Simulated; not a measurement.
# Be2ZnO3: one candidate of a structure search

The task: take a trial cell of Be2ZnO3 to zero force and stress.

Method: DFT PBE, scalar-relativistic, plane waves, PAW.

### Step 1. The system as given

The structure is tetragonal, space group P4mm (No. 99). The conventional cell has a = 4.340 Å, b = 4.340 Å, c = 3.574 Å, α = 90.00°, β = 90.00°, γ = 90.00°. Be (site symmetry 2mm) has 4 O at 1.58 to 2.18 Å as nearest neighbours. Zn (site symmetry 4mm) is surrounded by 4 O at 2.25 Å and 4 Be at 2.39 Å. Around O (site symmetry 2mm) lie 2 Be at 1.58 to 1.99 Å and 2 Zn at 2.25 Å. Around O (site symmetry 4mm) lie 4 Be at 2.18 Å.

Coordinates:

```
CELL_PARAMETERS angstrom
4.34036 0.00000 0.00000
0.00000 4.34036 0.00000
0.00000 0.00000 3.57354
ATOMIC_POSITIONS crystal
Be 0.50000 0.00000 0.11427
Be 0.00000 0.50000 0.11427
Zn 0.50000 0.50000 0.83211
O 0.50000 0.00000 0.67123
O 0.00000 0.50000 0.67123
O 0.00000 0.00000 0.06766
```

Recipe of the guess: random cell by space group and Wyckoff sites (P4mm, No. 99). The dimensions are guesses.

### Step 2. A first look at the guess

File input.yaml:

```yaml
crystal:
  lattice:
    - [4.34036262, 0.0, 0.0]
    - [0.0, 4.34036262, 0.0]
    - [0.0, 0.0, 3.5735423]
  atoms:
    - { symbol: Be, position: [0.5, 0.0, 0.1142669] }
    - { symbol: Be, position: [0.0, 0.5, 0.1142669] }
    - { symbol: Zn, position: [0.5, 0.5, 0.83211394] }
    - { symbol: O, position: [0.5, 0.0, 0.67122752] }
    - { symbol: O, position: [0.0, 0.5, 0.67122752] }
    - { symbol: O, position: [0.0, 0.0, 0.06765529] }
basis:
  ecutwfc: 420
kpoints:
  mp_grid: { grid: [4, 4, 6] }
hamiltonian:
  xc: pbe
scf:
  occupations: { method: gaussian, width: 0.1 }
  lower_state_search: "off"
output:
  forces: true
  stress: true
  eigenvalues: true
```

Started as:

```bash
> dft run input.yaml --threads 1 --pin off --max-ram 2560MiB --backend cpu --events-out ev --progress --plain --runs-dir out
```

Log, shortened:

```text
Warning: RAYON_NUM_THREADS=1 ignored (pool sized by the plan → 1); use --threads N
[...]
Pseudopotentials: kind: paw
Pseudopotential: Be, paw, valence charge 2, recommended cutoff 420 eV (normal), Be.paw
Pseudopotential: Zn, paw, valence charge 12, recommended cutoff 420 eV (normal), Zn.paw
Pseudopotential: O, paw, valence charge 6, recommended cutoff 420 eV (normal), O.paw
Functional definition: PBE
[...]
Crystal: 6 atoms, lattice volume = 67.321 Å³
Basis set: ecut = 420 eV, 1307 PW (Γ), exchange–correlation on 60×60×48 points (8 copies of the dense FFT grid, shifted against one another)
Bands: 23, of which v1, the nominal top of the filled ones, is band 17 counted from 1 (16 counted from 0)
Symmetry: 8 space group operations
[...]
Free energy (F): -5203.274592 eV
[...]
E sigma→0 (E₀):  -5203.269945 eV
Entropy (-TS):   -0.009294 eV (-1.549 meV/atom)
Fermi energy:    4.582627 eV
[...]
--- Forces (eV/Å), atoms counted from 1 ---
  atom   1  Be     0.00000000     0.00000000     0.81387966
  atom   2  Be     0.00000000     0.00000000     0.81387966
  atom   3  Zn    -0.00000000     0.00000000    -2.08808205
  atom   4  O     -0.00000000     0.00000000    -0.51760261
  atom   5  O     -0.00000000     0.00000000    -0.51760261
  atom   6  O      0.00000000     0.00000000     1.49552152
[...]
--- Stress (GPa, compression-positive) ---
      -12.664983       0.000000       0.000000
        0.000000     -12.664983       0.000000
        0.000000       0.000000     -25.655168
  P = ⅓ Tr σ = -16.9950 GPa (-169.950 kbar)
--- Band table (eV; the first three rows and the last of 24) ---
[... band rows left out ...]
[...]
```

Wall time 1.1 s (1 thread of AMD EPYC 9R45 (Zen 5), shared host); peak memory 0.41 GiB.

From the probe: pressure -17.0 GPa, largest force 2.09 eV/Å, gap on this mesh none (metal). A cheap, loose relaxation comes first.

### Step 3. Spin check on a coarse mesh

input.yaml: that of step 2 with these lines changed.

```diff
@@ -9,5 +9,5 @@
     - { symbol: Zn, position: [0.5, 0.5, 0.83211394] }
-    - { symbol: O, position: [0.5, 0.0, 0.67122752] }
-    - { symbol: O, position: [0.0, 0.5, 0.67122752] }
-    - { symbol: O, position: [0.0, 0.0, 0.06765529] }
+    - { symbol: O, position: [0.5, 0.0, 0.67122752], spin: 1.0 }
+    - { symbol: O, position: [0.0, 0.5, 0.67122752], spin: 1.0 }
+    - { symbol: O, position: [0.0, 0.0, 0.06765529], spin: 1.0 }
 basis:
@@ -25 +25,4 @@
   eigenvalues: true
+  populations: true
+magnetization:
+  spin_polarized: true
```

Started as:

```bash
> dft run input.yaml --threads 1 --pin off --max-ram 2560MiB --backend cpu --events-out ev --progress --plain --runs-dir out
```

Log, shortened:

```text
[...]
SCF converged after 18 iterations
Magnetization: 0.7093 μB (17.3546 up, 16.6454 down)
Absolute magnetization: 0.9406 μB (∫|ρ↑−ρ↓|, with the PAW one-centre terms)
Spin contamination: 0.1027 ħ² per cell (⟨S²⟩ above its minimum at these occupations)
[...]
        0.000000       0.000000     -27.954573
  P = ⅓ Tr σ = -16.0563 GPa (-160.563 kbar)
--- Band table (eV; the first three rows and the last of 48) ---
[... band rows left out ...]
[...]
--- Löwdin populations: 6 sites ---
  site symbol       q [e]    m [muB]
     0     Be      0.5806    -0.0198
     1     Be      0.5806    -0.0198
     2     Zn     10.9092    -0.0148
     3      O      7.1254     0.0700
     4      O      7.1254     0.0700
     5      O      6.7706     0.6750
  spilling = 0.026712 (of n_electrons = 34.000000)
```

Run time: 3.8 s. Hardware: 1 thread of AMD EPYC 9R45 (Zen 5), shared host; peak memory 0.42 GiB.

By site:

```
atom  moment in the atom's sphere (μB)  Löwdin electrons
 Be1                              0.00              0.58
 Be2                              0.00              0.58
 Zn3                             -0.01             10.91
  O4                              0.05              7.13
  O5                              0.05              7.13
  O6                              0.61              6.77
```

The Löwdin counts miss 0.91 of the 34 electrons, which the atomic orbitals do not span, so they are no charges.

The same cell is solved with trial moments on O. The largest site moment that stays is 0.61 μB and the cell's total 0.71 μB. The workflow keeps spin only above 0.25 μB on a site, so spin is kept from here on.

(Continued in part 2 of 3.)
